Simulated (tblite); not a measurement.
# CH6BNSi (SMILES [SiH3]N1BC1): GFN2-xTB

What is the vertical ionisation energy of CH6BNSi at GFN2-xTB? The job is set up through a Python script.

Program for the calculation: tblite 0.8.0.

30 further runs of the same task are left out: 30 set aside as unsound or not needed.

### 1 The system as given

The species is CH6BNSi (10 atoms), meant as a singlet with charge 0. As SMILES, `[SiH3]N1BC1`. Geometry: relaxed at GFN2-xTB.

Bond lengths: Si1–N2 1.717 Å, N2–B3 1.364 Å, N2–C4 1.479 Å, B3–C4 1.533 Å, Si1–H5 1.467 Å, Si1–H6 1.461 Å, Si1–H7 1.468 Å, B3–H8 1.150 Å, C4–H9 1.087 Å, C4–H10 1.087 Å. Some angles: Si1–N2–B3 162.6°, Si1–N2–C4 132.3°, B3–N2–C4 65.1°, N2–B3–C4 61.1°, N2–C4–B3 53.8°, N2–Si1–H5 107.9°, N2–Si1–H6 106.3°, N2–Si1–H7 108.1°, N2–B3–H8 142.7°, C4–B3–H8 156.2°.

### 2 Energy and forces at GFN2-xTB

Contents of calc.py:

```python
import json
import numpy as np
from tblite.interface import Calculator
from tblite.interface import symbols_to_numbers

geometry = """
Si     0.297580     1.474260     0.380300
N     -0.211780    -0.156480     0.209510
B     -0.814030    -1.361580     0.423690
C      0.097900    -1.195640    -0.796820
H     -0.081670     2.195620    -0.839530
H     -0.380800     1.994050     1.565400
H      1.757720     1.483580     0.527280
H     -1.521220    -1.916850     1.141340
H     -0.277500    -0.992420    -1.796290
H      1.133790    -1.524540    -0.814890
"""
lines = [l.split() for l in geometry.strip().splitlines()]
symbols = [l[0] for l in lines]
numbers = np.array(symbols_to_numbers(symbols))
positions = np.array([l[1:4] for l in lines], float) / 0.52917721

calculator = Calculator("GFN2-xTB", numbers, positions, charge=0, uhf=0)
calculator.set("verbosity", 0)
calculator.set("accuracy", 0.1)
calculator.add("spin-polarization", 1.0)
res = calculator.singlepoint()

print(f"total energy: {res.get('energy'):.8f} Eh")
eps = np.atleast_2d(res.get("orbital-energies")) * 27.211386
occ = np.atleast_2d(res.get("orbital-occupations"))
filled = occ.sum(axis=0) if eps.shape[0] == 1 else occ[0]
homo = np.nonzero(filled > 0.5)[0].max()
print("  MO   occupation   energy/eV")
for i in range(max(0, homo - 4), min(eps.shape[1], homo + 5)):
    print(f"{i + 1:4d} {filled[i]:10.4f} {eps[0, i]:12.4f}")
mu = res.get("dipole") * 2.541746
print(f"Dipole moment: {np.linalg.norm(mu):.4f} D, components " + " ".join(f"{c:.4f}" for c in mu))
q = res.get("charges")
g = res.get("gradient")
print("atom     charge      dE/dx        dE/dy        dE/dz   (Eh/bohr)")
for i, s in enumerate(symbols):
    print(f"{s:<2}{i + 1:<3} {q[i]:9.4f} {g[i, 0]:12.7f} {g[i, 1]:12.7f} {g[i, 2]:12.7f}")
print(f"gradient norm {np.linalg.norm(g):.6f} Eh/bohr")
out = {k: np.asarray(res.get(k)).tolist() for k in ("energy", "gradient", "charges", "dipole", "orbital-energies", "orbital-occupations")}
out.update(symbols=symbols, positions=(positions * 0.529177210903).tolist())
json.dump(out, open("results.json", "w"))
```

Run with:

```bash
$ python calc.py
```

Log:

```text
total energy: -11.09346151 Eh
  MO   occupation   energy/eV
   7     1.0000     -12.0121
   8     1.0000     -11.6708
   9     1.0000     -11.3498
  10     1.0000     -10.4599
  11     1.0000     -10.4276
  12     0.0000      -5.7394
  13     0.0000      -4.8579
  14     0.0000      -4.4906
  15     0.0000      -4.0932
Dipole moment: 0.4238 D, components 0.2034 0.3629 -0.0806
atom     charge      dE/dx        dE/dy        dE/dz   (Eh/bohr)
Si1      0.4742   -0.0001136    0.0000621    0.0001183
N 2     -0.2893    0.0001497    0.0000020   -0.0003345
B 3      0.2532   -0.0000959    0.0000001    0.0001200
C 4     -0.0782   -0.0001081    0.0000261    0.0000872
H 5     -0.1005    0.0000315   -0.0000335    0.0000098
H 6     -0.1055   -0.0000441   -0.0000152    0.0000086
H 7     -0.1007    0.0000653   -0.0000093    0.0000095
H 8     -0.0696    0.0000326    0.0000092    0.0000098
H 9      0.0083   -0.0000318    0.0000069    0.0000058
H 10     0.0080    0.0001143   -0.0000484   -0.0000347
gradient norm 0.000486 Eh/bohr
```

Run time: 0.87 s. Hardware: 1 thread of Intel Xeon at 2.50GHz (Skylake/Cascade Lake), shared host.

### 3 The doublet cation

Contents of input.xyz:

```xyz
10
start geometry
Si     0.297580     1.474260     0.380300
N     -0.211780    -0.156480     0.209510
B     -0.814030    -1.361580     0.423690
C      0.097900    -1.195640    -0.796820
H     -0.081670     2.195620    -0.839530
H     -0.380800     1.994050     1.565400
H      1.757720     1.483580     0.527280
H     -1.521220    -1.916850     1.141340
H     -0.277500    -0.992420    -1.796290
H      1.133790    -1.524540    -0.814890
```

Contents of job.py:

```python
import json
import numpy as np
from tblite.interface import Calculator
from tblite.interface import symbols_to_numbers

symbols = list(map(str, np.loadtxt("input.xyz", skiprows=2, usecols=0, dtype=str, ndmin=1)))
numbers = np.array(symbols_to_numbers(symbols))
positions = np.loadtxt("input.xyz", skiprows=2, usecols=(1, 2, 3), ndmin=2) / 0.5291772

calculator = Calculator("GFN2-xTB", numbers, positions, charge=1, uhf=1)
calculator.set("verbosity", 0)
calculator.set("accuracy", 0.1)
calculator.add("spin-polarization", 1.0)
res = calculator.singlepoint()

print(f"total energy: {res.get('energy'):.8f} Eh")
eps = np.atleast_2d(res.get("orbital-energies")) * 27.211386
occ = np.atleast_2d(res.get("orbital-occupations"))
filled = occ.sum(axis=0) if eps.shape[0] == 1 else occ[0]
homo = np.nonzero(filled > 0.5)[0].max()
print(f"HOMO {eps[0, homo]:.4f} eV")
if homo + 1 < eps.shape[1]:
    print(f"LUMO {eps[0, homo + 1]:.4f} eV, gap {eps[0, homo + 1] - eps[0, homo]:.4f} eV")
mu = res.get("dipole") * 2.541746
print(f"dipole: {np.linalg.norm(mu):.4f} D, components " + " ".join(f"{c:.4f}" for c in mu))
q = res.get("charges")
g = res.get("gradient")
print("atom     charge      dE/dx        dE/dy        dE/dz   (Eh/bohr)")
for i, s in enumerate(symbols):
    print(f"{s:<2}{i + 1:<3} {q[i]:9.4f} {g[i, 0]:12.7f} {g[i, 1]:12.7f} {g[i, 2]:12.7f}")
print(f"gradient norm {np.linalg.norm(g):.6f} Eh/bohr")
out = {k: np.asarray(res.get(k)).tolist() for k in ("energy", "gradient", "charges", "dipole", "orbital-energies", "orbital-occupations")}
out.update(symbols=symbols, positions=(positions * 0.529177210903).tolist())
json.dump(out, open("results.json", "w"))
```

Run with:

```bash
$ python job.py
```

Log:

```text
total energy: -10.59838977 Eh
HOMO -16.6293 eV
LUMO -11.8922 eV, gap 4.7371 eV
dipole: 2.0240 D, components 1.0649 1.6426 -0.5140
atom     charge      dE/dx        dE/dy        dE/dz   (Eh/bohr)
Si1      0.5127    0.0046624   -0.0165039   -0.0137361
N 2     -0.1703   -0.0177259   -0.0045401    0.0220756
B 3      0.2999    0.0124623    0.0246530   -0.0040644
C 4     -0.0761    0.0074018   -0.0125760   -0.0177289
H 5      0.0546   -0.0008039    0.0015377    0.0060913
H 6     -0.0029    0.0005704    0.0022509   -0.0000929
H 7      0.0600   -0.0046665    0.0029642    0.0030171
H 8      0.0386   -0.0006719    0.0001798    0.0011923
H 9      0.1424   -0.0010205    0.0014985    0.0012281
H 10     0.1411   -0.0002082    0.0005359    0.0020180
gradient norm 0.052039 Eh/bohr
```

Wall time 1.1 s (1 thread of Intel Xeon at 2.50GHz (Skylake/Cascade Lake), shared host).

### 4 Results

Level: GFN2-xTB.

| quantity | value |
| --- | --- |
| singlet CH6BNSi: total energy | -11.09346 Eh |
| singlet CH6BNSi: dipole moment | 0.42 D |
| singlet CH6BNSi: HOMO energy | -10.43 eV |
| singlet CH6BNSi: LUMO energy | -5.74 eV |
| singlet CH6BNSi: HOMO–LUMO gap | 4.69 eV |
| singlet CH6BNSi: largest force on an atom | 0.019 eV/Å |
| doublet cation: total energy | -10.59839 Eh |
| doublet cation: HOMO energy (as the program lists it) | -16.63 eV |
| doublet cation: LUMO energy (as the program lists it) | -11.89 eV |
| doublet cation: largest force on an atom | 1.474 eV/Å |
| vertical ionisation energy (to the doublet cation) | 13.472 eV |

In words: The vertical ionisation energy comes to 13.47 eV (1300 kJ/mol). xTB total energies overstate such differences by several eV unless an empirical shift is taken off; none is applied here. Mulliken charges (singlet CH6BNSi) run from -0.29 on N2 to +0.47 on Si1. Mulliken charges (doublet cation) run from -0.17 on N2 to +0.51 on Si1.
